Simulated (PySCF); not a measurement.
# CH6GaNSi: core binding energies at several levels of theory, part 2 of 3

PySCF 2.14.0. Atoms count from 0.

### 6 X-ray photoelectron lines: PBE, X2C

The job: settings as JSON, then the geometry in Å.

```
{"job": {"kind": "xps", "xc": "PBE"}, "charge": 0, "multiplicity": 1}
Si     2.495508    -0.197512     0.421861
C      0.632766    -0.046224     0.293243
N     -0.515988     0.042422     0.218665
Ga    -2.652902     0.195091     0.095346
H      3.020864     1.187965     0.512704
H      2.942825    -0.895098    -0.809978
H      2.763409    -0.988096     1.649652
H     -2.831468    -0.542343    -1.289131
H     -2.747279     1.770567     0.124275
H     -2.983064    -0.603512     1.416564
```

Level: delta-SCF UKS PBE, pcX-2 on the ionised atom, pcseg-1 elsewhere, spin-free X2C.

Log:

```text
ground state, core basis on atom 0 (Si), 145 functions
  cycle   1  E = -2325.75425435  |g| = 3.04e-01
  cycle   2  E = -2325.66508120  |g| = 7.00e-01
  cycle   3  E = -2325.77100758  |g| = 2.25e-01
  cycle   4  E = -2325.78233428  |g| = 2.23e-02
  cycle   5  E = -2325.78247579  |g| = 3.74e-03
  cycle   6  E = -2325.78247911  |g| = 7.59e-04
  cycle   7  E = -2325.78247944  |g| = 1.59e-04
  E(ground) = -2325.78672464 Eh
hole in Si 1s of atom 0
  cycle   1  E = -2256.88952383  |g| = 4.41e+00
  cycle   2  E = -2247.68600218  |g| = 3.66e+00
  cycle   3  E = -2230.82757096  |g| = 3.21e+00
  cycle   4  E = -2250.06835416  |g| = 2.63e+00
  cycle   5  E = -2255.77272472  |g| = 1.50e+00
  cycle   6  E = -2257.04274371  |g| = 9.60e-01
  cycle   7  E = -2257.61267476  |g| = 7.50e-01
  cycle   8  E = -2257.92813171  |g| = 2.83e-01
  cycle   9  E = -2257.94874708  |g| = 1.45e-01
  cycle  10  E = -2257.96854873  |g| = 5.72e-02
  cycle  11  E = -2257.97184056  |g| = 2.94e-02
  cycle  12  E = -2257.97287817  |g| = 4.69e-03
  cycle  13  E = -2257.97289388  |g| = 1.13e-03
  cycle  14  E = -2257.97289344  |g| = 2.87e-04
  E(ion) = -2257.97711450 Eh   <S^2> = 0.7514   hole on atom = 1.000   binding energy = 1845.193 eV
hole in Si 2p of atom 0
  cycle   1  E = -2321.47441674  |g| = 1.22e+00
  cycle   2  E = -2316.75041169  |g| = 2.29e+00
  cycle   3  E = -2321.12028897  |g| = 1.00e+00
  cycle   4  E = -2321.60833221  |g| = 6.17e-01
  cycle   5  E = -2321.74570246  |g| = 2.42e-01
  cycle   6  E = -2321.78051446  |g| = 1.60e-01
  cycle   7  E = -2321.80205932  |g| = 2.82e-02
  cycle   8  E = -2321.80249604  |g| = 1.21e-02
  cycle   9  E = -2321.80267807  |g| = 1.45e-03
  cycle  10  E = -2321.80267861  |g| = 4.77e-04
  E(ion) = -2321.80690222 Eh   <S^2> = 0.7516   hole on atom = 1.002   binding energy = 108.296 eV
  2p3/2 = 108.028 eV   2p1/2 = 108.655 eV
ground state, core basis on atom 1 (C), 134 functions
  cycle   1  E = -2325.72028515  |g| = 7.70e-02
  cycle   2  E = -2325.71892226  |g| = 8.27e-02
  cycle   3  E = -2325.71841398  |g| = 9.79e-02
  cycle   4  E = -2325.72046386  |g| = 1.23e-02
  cycle   5  E = -2325.72051461  |g| = 1.66e-03
  cycle   6  E = -2325.72051606  |g| = 1.67e-04
  E(ground) = -2325.72466927 Eh
hole in C 1s of atom 1
  cycle   1  E = -2314.43135076  |g| = 1.52e+00
  cycle   2  E = -2309.52012232  |g| = 2.79e+00
  cycle   3  E = -2314.34372804  |g| = 1.01e+00
  cycle   4  E = -2314.54525685  |g| = 1.02e+00
  cycle   5  E = -2313.93013845  |g| = 1.24e+00
  cycle   6  E = -2314.99068257  |g| = 1.95e-01
  cycle   7  E = -2314.91920637  |g| = 3.21e-01
  cycle   8  E = -2315.00212089  |g| = 6.25e-02
  cycle   9  E = -2315.00522075  |g| = 2.98e-02
  cycle  10  E = -2315.00620515  |g| = 2.20e-03
  cycle  11  E = -2315.00621226  |g| = 7.47e-04
  cycle  12  E = -2315.00621196  |g| = 8.84e-04
  cycle  13  E = -2315.00621306  |g| = 2.79e-04
  E(ion) = -2315.01029252 Eh   <S^2> = 0.8111   hole on atom = 1.000   binding energy = 291.553 eV
ground state, core basis on atom 2 (N), 134 functions
  cycle   1  E = -2325.72852795  |g| = 1.00e-01
  cycle   2  E = -2325.72287379  |g| = 1.69e-01
  cycle   3  E = -2325.72716033  |g| = 9.19e-02
  cycle   4  E = -2325.72899516  |g| = 2.04e-03
  cycle   5  E = -2325.72899840  |g| = 5.24e-04
  cycle   6  E = -2325.72899674  |g| = 2.08e-04
  E(ground) = -2325.73333565 Eh
hole in N 1s of atom 2
  cycle   1  E = -2310.11404565  |g| = 1.88e+00
  cycle   2  E = -2305.44211887  |g| = 2.84e+00
  cycle   3  E = -2309.83086196  |g| = 1.16e+00
  cycle   4  E = -2310.60157964  |g| = 7.59e-01
  cycle   5  E = -2310.67857995  |g| = 4.67e-01
  cycle   6  E = -2310.80020972  |g| = 1.72e-01
  cycle   7  E = -2310.46274025  |g| = 6.87e-01
  cycle   8  E = -2310.41668161  |g| = 7.32e-01
  cycle   9  E = -2310.78029782  |g| = 2.30e-01
  cycle  10  E = -2310.83090361  |g| = 1.84e-02
  cycle  11  E = -2310.83119135  |g| = 1.05e-02
  cycle  12  E = -2310.83127561  |g| = 5.85e-03
  cycle  13  E = -2310.83132296  |g| = 8.50e-04
  cycle  14  E = -2310.83132309  |g| = 1.38e-03
  cycle  15  E = -2310.83132502  |g| = 1.76e-04
  E(ion) = -2310.83570931 Eh   <S^2> = 0.7696   hole on atom = 1.000   binding energy = 405.385 eV
```

Wall time 9.7 s (1 thread of Arm Neoverse V2, shared host); peak memory 0.55 GiB.

The holes in one table. −ε is the ground-state orbital energy:

```csv
hole,stands for,environment,ΔSCF (eV; 2p as the shell's mean),−ε (eV),⟨S²⟩
Si1s on Si0,Si0,"silicon bonded to C, 3 H",1845.19,1785.4,0.751
Si2p on Si0,Si0,"silicon bonded to C, 3 H",108.24,95.9,0.752
C1s on C1,C1,nitrilium-type carbon,291.55,271.3,0.811
N1s on N2,N2,donor nitrogen of a Lewis adduct,405.39,382.5,0.770
```

With the spin-orbit splitting: Si0 2p3/2 108.03, 2p1/2 108.66 eV. The table gives each 2p level as the mean over the whole 2p shell (two parts 2p3/2, one part 2p1/2), which differs a little from the single hole in the log.

### 7 X-ray photoelectron lines: HF, X2C

The job, as its differences from that of step 6:

```diff
@@ -1,2 +1,2 @@
-{"job": {"kind": "xps", "xc": "PBE"}, "charge": 0, "multiplicity": 1}
+{"job": {"kind": "xps", "xc": "HF"}, "charge": 0, "multiplicity": 1}
 Si     2.495508    -0.197512     0.421861
```

Method: delta-SCF UKS HF, pcX-2 on the ionised atom, pcseg-1 elsewhere, spin-free X2C.

Log:

```text
ground state, core basis on atom 0 (Si), 145 functions
  cycle   1  E = -2323.40091646  |g| = 4.42e-01
  cycle   2  E = -2323.46192036  |g| = 3.03e-01
  cycle   3  E = -2323.48150978  |g| = 8.63e-02
  cycle   4  E = -2323.48400182  |g| = 2.28e-02
  cycle   5  E = -2323.48418351  |g| = 3.91e-03
  cycle   6  E = -2323.48419162  |g| = 1.45e-03
  cycle   7  E = -2323.48419239  |g| = 3.28e-04
  E(ground) = -2323.48419239 Eh
hole in Si 1s of atom 0
  cycle   1  E = -2254.46212384  |g| = 4.31e+00
  cycle   2  E = -2255.40686905  |g| = 9.95e-01
  cycle   3  E = -2255.49439273  |g| = 1.39e-01
  cycle   4  E = -2255.49788386  |g| = 9.64e-02
  cycle   5  E = -2255.50183745  |g| = 7.04e-03
  cycle   6  E = -2255.50188151  |g| = 3.11e-03
  cycle   7  E = -2255.50189766  |g| = 1.87e-03
  cycle   8  E = -2255.50190881  |g| = 1.04e-03
  cycle   9  E = -2255.50191351  |g| = 7.71e-04
  cycle  10  E = -2255.50191588  |g| = 7.45e-04
  cycle  11  E = -2255.50191850  |g| = 7.35e-04
  cycle  12  E = -2255.50194213  |g| = 6.41e-04
  cycle  13  E = -2255.50198931  |g| = 4.15e-04
  cycle  14  E = -2255.50198984  |g| = 2.68e-04
  E(ion) = -2255.50198984 Eh   <S^2> = 0.7703   hole on atom = 1.000   binding energy = 1849.890 eV
hole in Si 2p of atom 0
  cycle   1  E = -2319.17368737  |g| = 1.20e+00
  cycle   2  E = -2319.45323946  |g| = 3.95e-01
  cycle   3  E = -2319.47947476  |g| = 9.90e-02
  cycle   4  E = -2319.48300099  |g| = 4.08e-02
  cycle   5  E = -2319.48378362  |g| = 6.55e-03
  cycle   6  E = -2319.48385176  |g| = 3.84e-03
  cycle   7  E = -2319.48388889  |g| = 2.42e-03
  cycle   8  E = -2319.48391135  |g| = 1.95e-03
  cycle   9  E = -2319.48392592  |g| = 1.89e-03
  cycle  10  E = -2319.48394455  |g| = 1.86e-03
  cycle  11  E = -2319.48401268  |g| = 1.77e-03
  cycle  12  E = -2319.48422538  |g| = 1.33e-03
  cycle  13  E = -2319.48429642  |g| = 6.59e-04
  cycle  14  E = -2319.48431127  |g| = 1.86e-04
  E(ion) = -2319.48431127 Eh   <S^2> = 0.8376   hole on atom = 1.002   binding energy = 108.842 eV
  2p3/2 = 108.622 eV   2p1/2 = 109.216 eV
ground state, core basis on atom 1 (C), 134 functions
  cycle   1  E = -2323.42302799  |g| = 3.20e-02
  cycle   2  E = -2323.42315963  |g| = 8.44e-03
  cycle   3  E = -2323.42316732  |g| = 6.74e-03
  cycle   4  E = -2323.42317718  |g| = 5.95e-04
  cycle   5  E = -2323.42317735  |g| = 1.69e-04
  E(ground) = -2323.42317735 Eh
hole in C 1s of atom 1
  cycle   1  E = -2312.09530591  |g| = 1.48e+00
  cycle   2  E = -2312.24382431  |g| = 1.03e+00
  cycle   3  E = -2312.60547641  |g| = 2.81e-01
  cycle   4  E = -2312.63675505  |g| = 7.85e-02
  cycle   5  E = -2312.64054392  |g| = 3.04e-02
  cycle   6  E = -2312.64306998  |g| = 2.84e-02
  cycle   7  E = -2312.64540123  |g| = 2.81e-02
  cycle   8  E = -2312.64939719  |g| = 2.71e-02
  cycle   9  E = -2312.60935548  |g| = 1.51e-01
  cycle  10  E = -2312.65909715  |g| = 6.92e-03
  cycle  11  E = -2312.65935738  |g| = 3.45e-03
  cycle  12  E = -2312.65935430  |g| = 3.29e-03
  cycle  13  E = -2312.65940819  |g| = 3.73e-04
  cycle  14  E = -2312.65940893  |g| = 1.34e-04
  E(ion) = -2312.65940893 Eh   <S^2> = 1.3564   hole on atom = 1.000   binding energy = 292.897 eV
ground state, core basis on atom 2 (N), 134 functions
  cycle   1  E = -2323.43138584  |g| = 3.30e-02
  cycle   2  E = -2323.43146821  |g| = 1.71e-02
  cycle   3  E = -2323.43151890  |g| = 7.20e-03
  cycle   4  E = -2323.43152958  |g| = 3.16e-04
  E(ground) = -2323.43152958 Eh
hole in N 1s of atom 2
  cycle   1  E = -2307.78218704  |g| = 1.83e+00
  cycle   2  E = -2308.05313371  |g| = 1.22e+00
  cycle   3  E = -2308.46875572  |g| = 2.14e-01
  cycle   4  E = -2308.48633950  |g| = 5.40e-02
  cycle   5  E = -2308.48834064  |g| = 2.60e-02
  cycle   6  E = -2308.49034616  |g| = 1.99e-02
  cycle   7  E = -2308.49274190  |g| = 1.34e-02
  cycle   8  E = -2308.49373133  |g| = 3.59e-03
  cycle   9  E = -2308.49374201  |g| = 1.28e-03
  cycle  10  E = -2308.49374437  |g| = 3.56e-04
  E(ion) = -2308.49374437 Eh   <S^2> = 0.9607   hole on atom = 1.000   binding energy = 406.478 eV
```

It took 15 s on 1 thread of Arm Neoverse V2, shared host; peak memory 0.55 GiB.

The holes in one table. −ε is the ground-state orbital energy:

```csv
hole,stands for,environment,ΔSCF (eV; 2p as the shell's mean),−ε (eV),⟨S²⟩
Si1s on Si0,Si0,"silicon bonded to C, 3 H",1849.89,1878.2,0.770
Si2p on Si0,Si0,"silicon bonded to C, 3 H",108.82,117.3,0.838
C1s on C1,C1,nitrilium-type carbon,292.90 (doubtful),308.2,1.356
N1s on N2,N2,donor nitrogen of a Lewis adduct,406.48 (doubtful),425.8,0.961
```

Doubtful: the ion did not converge, its hole moved, or its ⟨S²⟩ is well above 0.75. Rows just under that mark are hardly safer.

With the spin-orbit splitting: Si0 2p3/2 108.62, 2p1/2 109.22 eV. The table gives each 2p level as the mean over the whole 2p shell (two parts 2p3/2, one part 2p1/2), which differs a little from the single hole in the log.

### 8 Core-electron binding energies: SCAN, X2C

The job, as its differences from that of step 7:

```diff
@@ -1,2 +1,2 @@
-{"job": {"kind": "xps", "xc": "HF"}, "charge": 0, "multiplicity": 1}
+{"job": {"kind": "xps", "basis": "pcX-1"}, "charge": 0, "multiplicity": 1}
 Si     2.495508    -0.197512     0.421861
```

Level: delta-SCF UKS SCAN, pcX-1 on the ionised atom, pcseg-1 elsewhere, spin-free X2C.

Log:

```text
ground state, core basis on atom 0 (Si), 125 functions
  cycle   1  E = -2326.20040720  |g| = 2.98e-01
  cycle   2  E = -2326.11152352  |g| = 6.88e-01
  cycle   3  E = -2326.22274987  |g| = 1.56e-01
  cycle   4  E = -2326.22845596  |g| = 2.08e-02
  cycle   5  E = -2326.22854690  |g| = 3.73e-03
  cycle   6  E = -2326.22854916  |g| = 1.31e-03
  cycle   7  E = -2326.22855154  |g| = 5.21e-04
  cycle   8  E = -2326.22854980  |g| = 7.34e-05
  E(ground) = -2326.47707784 Eh
hole in Si 1s of atom 0
  cycle   1  E = -2257.22977306  |g| = 4.35e+00
  cycle   2  E = -2253.10670090  |g| = 2.77e+00
  cycle   3  E = -2232.80986030  |g| = 3.10e+00
  cycle   4  E = -2258.06919942  |g| = 6.49e-01
  cycle   5  E = -2250.15314210  |g| = 1.96e+00
  cycle   6  E = -2254.86248737  |g| = 1.25e+00
  cycle   7  E = -2258.23721755  |g| = 3.00e-01
  cycle   8  E = -2258.27101756  |g| = 1.13e-01
  cycle   9  E = -2258.28043976  |g| = 3.70e-02
  cycle  10  E = -2258.28138718  |g| = 7.01e-03
  cycle  11  E = -2258.28143744  |g| = 2.11e-03
  cycle  12  E = -2258.28143850  |g| = 1.59e-03
  cycle  13  E = -2258.28143916  |g| = 4.37e-04
  E(ion) = -2258.53876548 Eh   <S^2> = 0.7524   hole on atom = 1.000   binding energy = 1848.696 eV
hole in Si 2p of atom 0
  cycle   1  E = -2321.88453893  |g| = 1.22e+00
  cycle   2  E = -2317.73785762  |g| = 1.99e+00
  cycle   3  E = -2321.54326748  |g| = 9.54e-01
  cycle   4  E = -2322.07404920  |g| = 4.57e-01
  cycle   5  E = -2322.19617150  |g| = 1.08e-01
  cycle   6  E = -2322.19946494  |g| = 7.17e-02
  cycle   7  E = -2322.20234837  |g| = 1.69e-02
  cycle   8  E = -2322.20252616  |g| = 6.89e-03
  cycle   9  E = -2322.20258604  |g| = 1.19e-03
  cycle  10  E = -2322.20258671  |g| = 3.00e-04
  E(ion) = -2322.46267863 Eh   <S^2> = 0.7517   hole on atom = 1.002   binding energy = 109.237 eV
  2p3/2 = 108.978 eV   2p1/2 = 109.601 eV
ground state, core basis on atom 1 (C), 113 functions
  cycle   1  E = -2326.13006681  |g| = 4.96e-02
  cycle   2  E = -2326.12930537  |g| = 7.69e-02
  cycle   3  E = -2326.13030539  |g| = 3.88e-02
  cycle   4  E = -2326.13066822  |g| = 4.89e-03
  cycle   5  E = -2326.13067242  |g| = 1.56e-03
  cycle   6  E = -2326.13067935  |g| = 9.29e-05
  E(ground) = -2326.42276090 Eh
hole in C 1s of atom 1
  cycle   1  E = -2314.80493608  |g| = 1.50e+00
  cycle   2  E = -2310.37822940  |g| = 2.56e+00
  cycle   3  E = -2314.76918110  |g| = 9.62e-01
  cycle   4  E = -2315.02905655  |g| = 8.64e-01
  cycle   5  E = -2315.14254991  |g| = 5.77e-01
  cycle   6  E = -2315.36388497  |g| = 1.37e-01
  cycle   7  E = -2315.32302002  |g| = 2.51e-01
  cycle   8  E = -2315.37698040  |g| = 5.22e-02
  cycle   9  E = -2315.37982461  |g| = 7.03e-03
  cycle  10  E = -2315.37988733  |g| = 4.05e-03
  cycle  11  E = -2315.37992029  |g| = 1.24e-03
  cycle  12  E = -2315.37992473  |g| = 7.19e-04
  cycle  13  E = -2315.37992609  |g| = 2.17e-04
  E(ion) = -2315.67054914 Eh   <S^2> = 0.8603   hole on atom = 1.000   binding energy = 292.583 eV
ground state, core basis on atom 2 (N), 113 functions
  cycle   1  E = -2326.13448324  |g| = 8.26e-02
  cycle   2  E = -2326.12269156  |g| = 2.44e-01
  cycle   3  E = -2326.13580442  |g| = 1.17e-02
  cycle   4  E = -2326.13583392  |g| = 4.52e-03
  cycle   5  E = -2326.13584104  |g| = 8.27e-04
  cycle   6  E = -2326.13584002  |g| = 1.54e-04
  E(ground) = -2326.42459322 Eh
hole in N 1s of atom 2
  cycle   1  E = -2310.48203463  |g| = 1.85e+00
  cycle   2  E = -2306.22043237  |g| = 2.60e+00
  cycle   3  E = -2310.24414007  |g| = 1.14e+00
  cycle   4  E = -2311.04247693  |g| = 6.00e-01
  cycle   5  E = -2311.16124097  |g| = 3.00e-01
  cycle   6  E = -2311.14326034  |g| = 2.36e-01
  cycle   7  E = -2311.19737671  |g| = 2.59e-02
  cycle   8  E = -2311.19818737  |g| = 8.80e-03
  cycle   9  E = -2311.19834101  |g| = 7.36e-03
  cycle  10  E = -2311.19851004  |g| = 4.10e-03
  cycle  11  E = -2311.19859662  |g| = 2.04e-03
  cycle  12  E = -2311.19861270  |g| = 1.19e-03
  cycle  13  E = -2311.19861486  |g| = 5.63e-04
  cycle  14  E = -2311.19861678  |g| = 1.07e-04
  E(ion) = -2311.48757784 Eh   <S^2> = 0.8307   hole on atom = 1.000   binding energy = 406.457 eV
```

Wall time 12 s (1 thread of Arm Neoverse V2, shared host); peak memory 0.55 GiB.

The holes in one table. −ε is the ground-state orbital energy:

```csv
hole,stands for,environment,ΔSCF (eV; 2p as the shell's mean),−ε (eV),⟨S²⟩
Si1s on Si0,Si0,"silicon bonded to C, 3 H",1848.70,1795.4,0.752
Si2p on Si0,Si0,"silicon bonded to C, 3 H",109.19,98.2,0.752
C1s on C1,C1,nitrilium-type carbon,292.58 (doubtful),275.8,0.860
N1s on N2,N2,donor nitrogen of a Lewis adduct,406.46,387.8,0.831
```

Doubtful: the ion did not converge, its hole moved, or its ⟨S²⟩ is well above 0.75. Rows just under that mark are hardly safer.

With the spin-orbit splitting: Si0 2p3/2 108.98, 2p1/2 109.60 eV. The table gives each 2p level as the mean over the whole 2p shell (two parts 2p3/2, one part 2p1/2), which differs a little from the single hole in the log.

### 9 Core-electron binding energies: SCAN, X2C

The job, as its differences from that of step 8:

```diff
@@ -1,2 +1,2 @@
-{"job": {"kind": "xps", "basis": "pcX-1"}, "charge": 0, "multiplicity": 1}
+{"job": {"kind": "xps", "basis": "def2-TZVP"}, "charge": 0, "multiplicity": 1}
 Si     2.495508    -0.197512     0.421861
```

Level: delta-SCF UKS SCAN, def2-TZVP on the ionised atom, pcseg-1 elsewhere, spin-free X2C.

Log:

```text
ground state, core basis on atom 0 (Si), 122 functions
  cycle   1  E = -2326.14799884  |g| = 2.95e-01
  cycle   2  E = -2326.06110566  |g| = 6.78e-01
  cycle   3  E = -2326.16923213  |g| = 1.63e-01
  cycle   4  E = -2326.17539336  |g| = 1.86e-02
  cycle   5  E = -2326.17547853  |g| = 3.54e-03
  cycle   6  E = -2326.17548239  |g| = 1.40e-03
  cycle   7  E = -2326.17547900  |g| = 4.96e-04
  E(ground) = -2326.42494710 Eh
hole in Si 1s of atom 0
  cycle   1  E = -2257.15750566  |g| = 2.95e+00
  cycle   2  E = -2252.41467470  |g| = 2.68e+00
  cycle   3  E = -2233.75177645  |g| = 3.21e+00
  cycle   4  E = -2257.99456738  |g| = 4.14e-01
  cycle   5  E = -2253.04194139  |g| = 1.76e+00
  cycle   6  E = -2255.09374431  |g| = 1.27e+00
  cycle   7  E = -2258.04746857  |g| = 2.76e-01
  cycle   8  E = -2258.08789443  |g| = 3.98e-02
  cycle   9  E = -2258.08838512  |g| = 2.58e-02
  cycle  10  E = -2258.08892827  |g| = 6.05e-03
  cycle  11  E = -2258.08896200  |g| = 2.43e-03
  cycle  12  E = -2258.08896747  |g| = 1.33e-03
  cycle  13  E = -2258.08896889  |g| = 3.89e-04
  E(ion) = -2258.34690896 Eh   <S^2> = 0.7523   hole on atom = 1.000   binding energy = 1852.498 eV
hole in Si 2p of atom 0
  cycle   1  E = -2321.83065906  |g| = 1.17e+00
  cycle   2  E = -2317.44251342  |g| = 2.03e+00
  cycle   3  E = -2321.51697584  |g| = 9.34e-01
  cycle   4  E = -2322.00482134  |g| = 4.86e-01
  cycle   5  E = -2322.14018310  |g| = 8.81e-02
  cycle   6  E = -2322.14176667  |g| = 6.82e-02
  cycle   7  E = -2322.14428081  |g| = 2.01e-02
  cycle   8  E = -2322.14457161  |g| = 7.71e-03
  cycle   9  E = -2322.14464939  |g| = 1.19e-03
  cycle  10  E = -2322.14465004  |g| = 3.14e-04
  E(ion) = -2322.40664595 Eh   <S^2> = 0.7515   hole on atom = 1.003   binding energy = 109.344 eV
  2p3/2 = 109.093 eV   2p1/2 = 109.706 eV
ground state, core basis on atom 1 (C), 120 functions
  cycle   1  E = -2326.15371039  |g| = 2.22e-02
  cycle   2  E = -2326.15353583  |g| = 3.68e-02
  cycle   3  E = -2326.15377383  |g| = 1.77e-02
  cycle   4  E = -2326.15384416  |g| = 1.77e-03
  cycle   5  E = -2326.15384401  |g| = 5.54e-04
  cycle   6  E = -2326.15384544  |g| = 1.46e-04
  E(ground) = -2326.44653346 Eh
hole in C 1s of atom 1
  cycle   1  E = -2314.82789448  |g| = 1.46e+00
  cycle   2  E = -2310.43237726  |g| = 2.39e+00
  cycle   3  E = -2314.73260882  |g| = 9.86e-01
  cycle   4  E = -2315.05035194  |g| = 8.24e-01
  cycle   5  E = -2315.34481457  |g| = 2.98e-01
  cycle   6  E = -2315.38577813  |g| = 5.35e-02
  cycle   7  E = -2315.38745492  |g| = 2.58e-02
  cycle   8  E = -2315.38776886  |g| = 1.90e-02
  cycle   9  E = -2315.38817550  |g| = 4.47e-03
  cycle  10  E = -2315.38822127  |g| = 2.35e-03
  cycle  11  E = -2315.38823675  |g| = 8.26e-04
  cycle  12  E = -2315.38823658  |g| = 2.88e-04
  E(ion) = -2315.67891017 Eh   <S^2> = 0.8511   hole on atom = 1.000   binding energy = 293.002 eV
ground state, core basis on atom 2 (N), 120 functions
  cycle   1  E = -2326.16438208  |g| = 2.77e-02
  cycle   2  E = -2326.16324683  |g| = 7.64e-02
  cycle   3  E = -2326.16452977  |g| = 7.76e-03
  cycle   4  E = -2326.16454202  |g| = 2.18e-03
  cycle   5  E = -2326.16454184  |g| = 4.57e-04
  E(ground) = -2326.45401590 Eh
hole in N 1s of atom 2
  cycle   1  E = -2310.50963463  |g| = 1.80e+00
  cycle   2  E = -2306.28726855  |g| = 2.42e+00
  cycle   3  E = -2310.06474225  |g| = 1.26e+00
  cycle   4  E = -2311.05771807  |g| = 5.54e-01
  cycle   5  E = -2311.15166719  |g| = 3.52e-01
  cycle   6  E = -2310.34151440  |g| = 1.06e+00
  cycle   7  E = -2311.16846897  |g| = 2.01e-01
  cycle   8  E = -2311.20865804  |g| = 2.45e-02
  cycle   9  E = -2311.20939007  |g| = 8.85e-03
  cycle  10  E = -2311.20956466  |g| = 5.97e-03
  cycle  11  E = -2311.20971540  |g| = 5.13e-03
  cycle  12  E = -2311.20977836  |g| = 4.64e-03
  cycle  13  E = -2311.20982534  |g| = 1.21e-03
  cycle  14  E = -2311.20982959  |g| = 3.82e-04
  E(ion) = -2311.49927527 Eh   <S^2> = 0.8295   hole on atom = 1.000   binding energy = 406.939 eV
```

It took 13 s on 1 thread of Arm Neoverse V2, shared host; peak memory 0.55 GiB.

The holes in one table. −ε is the ground-state orbital energy:

```csv
hole,stands for,environment,ΔSCF (eV; 2p as the shell's mean),−ε (eV),⟨S²⟩
Si1s on Si0,Si0,"silicon bonded to C, 3 H",1852.50,1796.3,0.752
Si2p on Si0,Si0,"silicon bonded to C, 3 H",109.30,98.3,0.752
C1s on C1,C1,nitrilium-type carbon,293.00 (doubtful),275.8,0.851
N1s on N2,N2,donor nitrogen of a Lewis adduct,406.94,387.8,0.829
```

Doubtful: the ion did not converge, its hole moved, or its ⟨S²⟩ is well above 0.75.

With the spin-orbit splitting: Si0 2p3/2 109.09, 2p1/2 109.71 eV. The table gives each 2p level as the mean over the whole 2p shell (two parts 2p3/2, one part 2p1/2), which differs a little from the single hole in the log.

[end of part 2 of 3]
